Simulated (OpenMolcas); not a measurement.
# Os⁵⁺ among point charges: CASSCF and CASPT2 levels and susceptibility

How does a field of 6 point charges split the states of Os⁵⁺, and what χT follows?

Program: OpenMolcas 26.06. Level of theory: state-averaged CASSCF and CASPT2, spin-orbit coupling by RASSI with atomic mean-field integrals. These are calculated values, not measurements, unless marked.

## Step 1: The atom as given

```
Species                           : Os⁵⁺ (osmium, Z = 76, 71 electrons)
Basis                             : ANO-RCC-VDZP [7s6p4d2f1g], 68 functions
Scalar Hamiltonian                : DKH2, point nucleus
Inactive shells                   : 1s 2s 2p 3s 3p 3d 4s 4p 4d 4f 5s 5p
Active space                      : 3 electrons in 5 orbitals (5d)
Some configurations of this space : 5d3
Orbitals                          : optimised for each spin and parity, averaged over all roots
```

Outer shells as boxes (Hund's rule):

5d3
```
5d [↑ ][↑ ][↑ ][  ][  ]
```

The ion sits among 6 point charges of -1.7 e arranged as an octahedron (Oh), 1.91 Å from the ion.

The work runs as a chain of OpenMolcas steps in one folder; each step below is one input file. Labels, J, g values, rates, χT and fits are worked out afterwards by a script from the matrices that RASSI stores. The input lists half of the charges; inversion (Group=XYZ) makes the rest.

## Step 2: GATEWAY and SEWARD: basis and integrals

a.inp

```
&GATEWAY
Coord
1

Os 0.0 0.0 0.0
Basis=ANO-RCC-VDZP
Group=XYZ
NoMove
AngMom=0.0 0.0 0.0
AMFI
XField
3 Angstrom 0
1.910000 0.000000 0.000000 -1.700000
0.000000 1.910000 0.000000 -1.700000
0.000000 0.000000 1.910000 -1.700000
&SEWARD
```

The run is started by

```bash
$ OMP_NUM_THREADS=1 MOLCAS_MEM=1689 MOLCAS_PROJECT=a pymolcas a.inp > a.log
```

Log:

```text
Basis set label: OS.ANO-RCC...7S6P4D2F1G.

      Electronic valence basis set:
      ------------------
      Associated Effective Charge  76.000000 au
      Associated Actual Charge     76.000000 au
      Nuclear Model: Point charge

      Shell  nPrim  nBasis  Cartesian Spherical Contaminant
         s      24       7        X
         p      21       6        X
         d      15       4                 X
         f      11       2                 X
         g       4       1                 X
                  Relativistic Douglas-Kroll-Hess integrals:
                    - DKH order of Hamiltonian: 2
                    - DKH order of Properties : 0
                  Atomic mean-field integrals
```

## Step 3: Reference wave functions, quartets of even parity, 10 roots

a.inp

```
&RASSCF
FileOrb=start.orb
Symmetry=1
Spin=4
nActEl=3 0 0
Inactive=15 19
Ras2=5 0
CIRoot=10 10 1
SDav=10
CIMx=300
Iter=120 100
PrWF=0.3
OrbListing=Nothing
MaxOrb=0
>>> COPY $Project.JobIph JOB001
```

start.orb holds the contracted functions of the basis, ordered by shell, or the orbitals of the step before.

Log, shortened:

```text
[...]
      Number of active orbitals                  5
[...]
      Spin quantum number                      1.5
[...]
      Active orbitals                            5   0
[...]
      Number of CSFs                            10
      Number of root(s) required                10
[...]
      Convergence after  8 iterations
[...]
      Natural orbitals and occupation numbers for root  1
      sym 1:   1.000000   1.000000   0.000000   1.000000   0.000000
      Natural orbitals and occupation numbers for root  2
      sym 1:   0.958192   1.000000   0.958192   0.041808   0.041808
      Natural orbitals and occupation numbers for root  3
      sym 1:   0.871182   0.128818   0.871182   1.000000   0.128818
::    RASSCF root number  1 Total energy: -17246.44502219
::    RASSCF root number  2 Total energy: -17246.39864098
::    RASSCF root number  3 Total energy: -17246.39864098
[...]
::    RASSCF root number  7 Total energy: -17246.36947178
::    RASSCF root number  8 Total energy: -17246.31967672
::    RASSCF root number  9 Total energy: -17246.31967672
::    RASSCF root number 10 Total energy: -17246.31967672
```

## Step 4: CASSCF: doublets of even parity, 40 roots

a.inp

```
&RASSCF
FileOrb=start.orb
Symmetry=1
Spin=2
nActEl=3 0 0
Inactive=15 19
Ras2=5 0
CIRoot=40 40 1
SDav=40
CIMx=300
Iter=120 100
PrWF=0.3
OrbListing=Nothing
MaxOrb=0
>>> COPY $Project.JobIph JOB002
```

Log, shortened:

```text
[...]
      Number of active orbitals                  5
[...]
      Spin quantum number                      0.5
[...]
      Active orbitals                            5   0
[...]
      Number of CSFs                            40
      Number of root(s) required                40
[...]
      Convergence after  7 iterations
[...]
      Natural orbitals and occupation numbers for root  1
      sym 1:   0.952938   1.008875   0.016004   0.973694   0.048490
      Natural orbitals and occupation numbers for root  2
      sym 1:   1.004067   0.983311   0.048490   0.948129   0.016004
      Natural orbitals and occupation numbers for root  3
      sym 1:   0.995516   0.955271   0.023605   0.984525   0.041083
::    RASSCF root number  1 Total energy: -17246.36797032
::    RASSCF root number  2 Total energy: -17246.36797032
::    RASSCF root number  3 Total energy: -17246.36421736
[...]
::    RASSCF root number 27 Total energy: -17246.25115766
::    RASSCF root number 28 Total energy: -17246.24582996
::    RASSCF root number 29 Total energy: -17246.24582996
::    RASSCF root number 30 Total energy: -17246.24582996
```

## Step 5: RASSI: spin-orbit coupling between the states

a.inp

```
&RASSI
NrOfJobIphs=2 10 40
1 2 3 4 5 6 7 8 9 10
1 2 3 4 5 6 7 8 9 10 11 12 13 14 15 16 17 18 19 20 21 22 23 24 25 26 27
28 29 30 31 32 33 34 35 36 37 38 39 40
IphNames
JOB001
JOB002
EJob
SpinOrbit
DIPRint=1.0
SOCoupling=1000.0
Subsets=2
Property=9
'ANGMOM' 1 'ANGMOM' 2 'ANGMOM' 3 'MLTPL  1' 1 'MLTPL  1' 2 'MLTPL  1' 3
'AMFI' 1 'AMFI' 2 'AMFI' 3
SOProperty=3
'ANGMOM' 1 'ANGMOM' 2 'ANGMOM' 3
```

The run is started by

```bash
$ OMP_NUM_THREADS=1 MOLCAS_MEM=1689 MOLCAS_PROJECT=a pymolcas a.inp > a.log
```

Log, shortened:

```text
SPIN-FREE ENERGIES:
  (Shifted by EMIN (a.u.) =     -17246.4450221916)
 SF State       Relative EMIN(au)   Rel lowest level(eV)    D:o, cm**(-1)      L_eff
     1             0.0000000000        0.0000000000              0.0000         3.0
     2             0.0463812159        1.2620971797          10179.5003         3.0
     3             0.0463812159        1.2620971797          10179.5003         3.0
     4             0.0463812159        1.2620971797          10179.5003         3.0
     5             0.0755504143        2.0558315045          16581.3993         2.8
     6             0.0755504143        2.0558315045          16581.3993         2.8
     7             0.0755504143        2.0558315045          16581.3993         2.8
    11             0.0770518712        2.0966882294          16910.9310         4.0
    12             0.0770518712        2.0966882294          16910.9310         4.0
    13             0.0808048281        2.1988113880          17734.6099         4.0
[...]
Eigenvalues of complex Hamiltonian:
   -----------------------------------
  (Shifted by EMIN (a.u.) =     -17246.4450221916)
 SO State       Relative EMIN(au)   Rel lowest level(eV)    D:o, cm**(-1)     J-value
     1            -0.0310884826        0.0000000000              0.0000         1.7
     2            -0.0310884826        0.0000000001              0.0000         1.7
     3            -0.0310884826        0.0000000001              0.0000         1.7
     4            -0.0310884826        0.0000000000              0.0000         1.7
     5             0.0110406776        1.1463928488           9246.2819         2.2
     6             0.0110406776        1.1463928485           9246.2819         2.2
     7             0.0110406776        1.1463928488           9246.2819         2.2
     8             0.0110406776        1.1463928485           9246.2819         2.3
     9             0.0241894371        1.5041888227          12132.1010         2.1
    10             0.0241894371        1.5041888227          12132.1010         2.1
    11             0.0373543371        1.8624240031          15021.4626         2.7
[...]
```

Time for these steps: 12 s (1 thread of Arm Neoverse V1, shared host).

States without spin-orbit coupling:

```
state  degeneracy  E (cm-1)  free-ion L (%)
  4A2           1         0         F (100)
  4T2           3     10180         F (100)
  4T1           3     16581          F (83)
   2E           2     16911          G (67)
  2T1           3     17735          G (49)
  2T2           3     23441          D (43)
  2A1           1     24661         G (100)
  2T2           3     27461          G (53)
  4T1           3     27510          P (83)
  2T1           3     28113          H (52)
   2E           2     30020          H (50)
  2T1           3     33208          P (45)
  2T1           3     38212          H (73)
  2T2           3     38420          D (59)
  2A2           1     42548         F (100)
  2T2           3     43718          F (80)
   2E           2     45081          D (43)
  2T1           3     48644          F (84)
   2E           2     65196          D (93)
  2T2           3     67733          D (91)
```

With spin-orbit coupling:

```tsv
E (cm-1)	Degeneracy	Label	2S+1	g
0.0	4	Γ8	4	
9246	4	Γ8	4	
12132	2	Γ7	4	0.26 0.26 0.26
15021	4	Γ8	4	
15057	2	Γ6	4	2.61 2.61 2.61
16203	4	Γ8	2	
18722	2	Γ7	4	1.57 1.57 1.57
18793	4	Γ8	2	
21192	2	Γ6	4	1.35 1.35 1.35
22483	2	Γ6	2	3.19 3.19 3.19
23921	4	Γ8	2	
27877	4	Γ8	4	
28698	4	Γ8	4	
28952	2	Γ6	2	0.31 0.31 0.31
31436	2	Γ7	2	1.72 1.72 1.72
31754	4	Γ8	2	
32444	2	Γ7	2	2.27 2.27 2.27
33762	4	Γ8	4	
33774	2	Γ6	2	2.96 2.96 2.96
35477	4	Γ8	2	
36698	2	Γ6	2	1.78 1.78 1.78
37190	2	Γ7	2	3.08 3.08 3.08
39839	4	Γ8	2	
40906	4	Γ8	2
```

Principal g values are given for doublets only; a zero marks a field direction without first-order Zeeman splitting.

Powder χT (cm³ K/mol): 0.21 at 2 K, 0.21 at 5 K, 0.21 at 10 K, 0.21 at 20 K, 0.22 at 50 K, 0.22 at 100 K, 0.23 at 150 K, 0.23 at 200 K, 0.24 at 250 K, 0.25 at 300 K.

A ligand-field fit to the states below 45000 cm-1 gives 10Dq = 10465 cm-1, B = 887 cm-1 and C = 3697 cm-1 (C/B = 4.17), with a deviation of 101 cm-1.

## Step 6: CASPT2: IPEA 0.25, imaginary shift 0.1 (closed shells correlated: 5s 5p)

a.inp

```
>>> COPY JOB001 $Project.JobIph
&CASPT2
Multistate=10 1 2 3 4 5 6 7 8 9 10
NoMult
Frozen=14 16
IPEA=0.25
Imaginary=0.1
MaxIter=60
WThr=0.0 0.3 0.05
PrWF=0.5
NoMix
>>> COPY JOB002 $Project.JobIph
&CASPT2
Multistate=40 1 2 3 4 5 6 7 8 9 10 11 12 13 14 15 16 17 18 19 20 21 22
23 24 25 26 27 28 29 30 31 32 33 34 35 36 37 38 39 40
NoMult
Frozen=14 16
IPEA=0.25
Imaginary=0.1
MaxIter=60
WThr=0.0 0.3 0.05
PrWF=0.5
NoMix
```

The run is started by

```bash
$ OMP_NUM_THREADS=1 MOLCAS_MEM=1689 MOLCAS_PROJECT=a pymolcas a.inp > a.log
```

Log:

```text
Orbital specifications:
      -----------------------

      Symmetry species                           1   2
                                                ag  au
      Frozen orbitals                           14  16
      Inactive orbitals                          1   3
      Active orbitals                            5   0
      Secondary orbitals                        16  13
      Deleted orbitals                           0   0
      Number of basis functions                 36  32
Type of calculation                        SS-CASPT2
      Fock operator                              state-specific
      IPEA shift                                 0.25
      Real shift                                 0.00
      Imaginary shift                            0.10
      The input orbitals will be transformed to quasi-canonical
Reference energy:      -17246.4450221916
      E2 (Non-variational):      -0.1686688331
      Shift correction:          -0.0000514584
      E2 (Variational):          -0.1687202916
      Total energy:          -17246.6137424832
      Residual norm:              0.0000006262
      Reference weight:           0.97269
      Contributions to the CASPT2 correlation energy
      Active & Virtual Only:         -0.0095052644
      One Inactive Excited:          -0.0753828829
      Two Inactive Excited:          -0.0837806858
Reference energy:      -17246.3986409757
      E2 (Non-variational):      -0.1684852675
      Shift correction:          -0.0000512854
      E2 (Variational):          -0.1685365529
      Total energy:          -17246.5671775286
      Residual norm:              0.0000008067
      Reference weight:           0.97269
      Contributions to the CASPT2 correlation energy
      Active & Virtual Only:         -0.0095173686
      One Inactive Excited:          -0.0756077817
      Two Inactive Excited:          -0.0833601172
::    CASPT2 Root  1     Total energy: -17246.61374248
::    CASPT2 Root  2     Total energy: -17246.56717753
::    CASPT2 Root  3     Total energy: -17246.56762076
::    CASPT2 Root  4     Total energy: -17246.56751566
::    CASPT2 Root  5     Total energy: -17246.53996245
::    CASPT2 Root  6     Total energy: -17246.53997599
::    CASPT2 Root  7     Total energy: -17246.54018984
::    CASPT2 Root  8     Total energy: -17246.49503759
::    CASPT2 Root  9     Total energy: -17246.49503129
::    CASPT2 Root 10     Total energy: -17246.49505001
Orbital specifications:
      -----------------------

      Symmetry species                           1   2
                                                ag  au
      Frozen orbitals                           14  16
      Inactive orbitals                          1   3
      Active orbitals                            5   0
      Secondary orbitals                        16  13
      Deleted orbitals                           0   0
      Number of basis functions                 36  32
Type of calculation                        SS-CASPT2
      Fock operator                              state-specific
      IPEA shift                                 0.25
      Real shift                                 0.00
      Imaginary shift                            0.10
      The input orbitals will be transformed to quasi-canonical
Reference energy:      -17246.3679703204
      E2 (Non-variational):      -0.1748304573
      Shift correction:          -0.0000721012
      E2 (Variational):          -0.1749025585
      Total energy:          -17246.5428728789
      Residual norm:              0.0000004292
      Reference weight:           0.97030
      Contributions to the CASPT2 correlation energy
      Active & Virtual Only:         -0.0128384702
      One Inactive Excited:          -0.0768314458
      Two Inactive Excited:          -0.0851605414
Reference energy:      -17246.3679703204
      E2 (Non-variational):      -0.1749508209
      Shift correction:          -0.0000719125
      E2 (Variational):          -0.1750227334
      Total energy:          -17246.5429930538
      Residual norm:              0.0000004149
      Reference weight:           0.97027
      Contributions to the CASPT2 correlation energy
      Active & Virtual Only:         -0.0128335401
      One Inactive Excited:          -0.0769565836
      Two Inactive Excited:          -0.0851606972
::    CASPT2 Root  1     Total energy: -17246.54287288
::    CASPT2 Root  2     Total energy: -17246.54299305
::    CASPT2 Root  3     Total energy: -17246.53937242
::    CASPT2 Root  4     Total energy: -17246.53936965
::    CASPT2 Root  5     Total energy: -17246.53938424
::    CASPT2 Root  6     Total energy: -17246.51559150
::    CASPT2 Root  7     Total energy: -17246.51562795
::    CASPT2 Root  8     Total energy: -17246.51562304
::    CASPT2 Root  9     Total energy: -17246.50787961
::    CASPT2 Root 10     Total energy: -17246.49335327
::    CASPT2 Root 11     Total energy: -17246.49326385
::    CASPT2 Root 12     Total energy: -17246.49333217
::    CASPT2 Root 13     Total energy: -17246.49245991
::    CASPT2 Root 14     Total energy: -17246.49266959
::    CASPT2 Root 15     Total energy: -17246.49216128
::    CASPT2 Root 16     Total energy: -17246.48520959
::    CASPT2 Root 17     Total energy: -17246.48498375
::    CASPT2 Root 18     Total energy: -17246.47199629
::    CASPT2 Root 19     Total energy: -17246.47197421
::    CASPT2 Root 20     Total energy: -17246.47183999
::    CASPT2 Root 21     Total energy: -17246.44285575
::    CASPT2 Root 22     Total energy: -17246.44313116
::    CASPT2 Root 23     Total energy: -17246.44319424
::    CASPT2 Root 24     Total energy: -17246.44747058
::    CASPT2 Root 25     Total energy: -17246.44788717
::    CASPT2 Root 26     Total energy: -17246.44717658
::    CASPT2 Root 27     Total energy: -17246.43424543
::    CASPT2 Root 28     Total energy: -17246.42784826
::    CASPT2 Root 29     Total energy: -17246.42798280
::    CASPT2 Root 30     Total energy: -17246.42793801
```

Time for this run: 5.4 s (1 thread of Arm Neoverse V1, shared host).

SS-CASPT2: lowest energy less the reference's lowest, -0.1687 hartree; reference weights 0.967 to 0.973.

Spin-free states, with their symmetry labels:

```
state  degeneracy  E (cm-1)  free-ion L (%)
  4A2           1         0         F (100)
  4T2           3     10163         F (100)
   2E           2     15541          G (67)
  4T1           3     16175          F (83)
  2T1           3     16322          G (49)
  2T2           3     21537          D (43)
  2A1           1     23234         G (100)
  4T1           3     26052          P (83)
  2T2           3     26430          G (53)
  2T1           3     26625          H (52)
   2E           2     28234          H (50)
  2T1           3     31123          P (45)
  2T2           3     36483          D (59)
  2T1           3     37460          H (73)
  2A2           1     39395         F (100)
  2T2           3     40783          F (80)
   2E           2     43508          D (43)
  2T1           3     45869          F (84)
   2E           2     60972          D (93)
  2T2           3     63788          D (91)
```

With spin-orbit coupling:

```
E (cm-1)  Degeneracy  Label  2S+1               g
       0           4     Γ8     4                
    9080           4     Γ8     4                
   12200           2     Γ7     4  0.08 0.08 0.08
   14730           4     Γ8     4                
   14890           2     Γ6     4  2.49 2.49 2.49
   15670           4     Γ8     4                
   18060           4     Γ8     2                
   18390           2     Γ7     4  1.75 1.75 1.75
   20420           2     Γ6     4  1.00 1.00 1.00
   21750           2     Γ6     2  3.44 3.44 3.44
   23040           4     Γ8     2                
   26960           4     Γ8     4                
   27900           2     Γ6     2  0.42 0.42 0.42
   28150           4     Γ8     4                
   30210           2     Γ7     2  0.87 0.87 0.87
   30820           4     Γ8     2                
   31270           2     Γ7     2  1.43 1.43 1.43
   32600           4     Γ8     4                
   32610           2     Γ6     2  2.94 2.94 2.94
   34480           4     Γ8     2                
   35540           2     Γ6     2  1.68 1.68 1.68
   36040           2     Γ7     2  3.03 3.03 3.03
   38660           4     Γ8     2                
   39410           4     Γ8     2
```

Powder χT (cm³ K/mol): 0.19 at 2 K, 0.19 at 5 K, 0.19 at 10 K, 0.20 at 20 K, 0.20 at 50 K, 0.20 at 100 K, 0.21 at 150 K, 0.22 at 200 K, 0.22 at 250 K, 0.23 at 300 K.

## Step 7: The methods side by side

A. CASSCF
B. SS-CASPT2, IPEA 0.25, imaginary shift 0.1 (closed shells correlated: 5s 5p)

```
method  ground state  first state of that spin (cm-1)  first gap with spin-orbit (cm-1)  χT at 300 K
     A           4A2                        4T2 10180                            9246.3         0.25
     B           4A2                        4T2 10160                            9075.6         0.23
```

## Step 8: Summary of results

```
                                            quantity                                                                        value
                                              method  SS-CASPT2, IPEA 0.25, imaginary shift 0.1 (closed shells correlated: 5s 5p)
                              spin-free ground state                                              4A2, 1-fold in its orbital part
first state of the same spin within the active space                                                            4T2 at 10200 cm⁻¹
                                        lowest level                                                                    4-fold Γ8
                                          next level                                                                  9075.6 cm⁻¹
                                         χT at 300 K                                                               0.23 cm³ K/mol
                           effective moment at 300 K                                                                      1.35 μB
```

Cost by method:

```
                                              method  time of its own steps  time with the reference
                                           A. CASSCF                   12 s                     12 s
B. SS-CASPT2, IPEA 0.25, imaginary shift 0.1, +5s 5p                  5.4 s                     17 s
```

Times are of one thread on a shared host.

What this shows: The spin-free ground state (4A2) comes to 100 % from free-ion F terms and keeps the highest spin of the shell. χT at 300 K is 0.23, against 1.88 cm³ K/mol for the spin alone, so spin-orbit coupling lowers it. CASPT2 does not keep the components of a term degenerate, and the means are used. The field of point charges can differ much from that of real complexes. Point charges carry no covalency, so the field is a model and not that of real ligands.
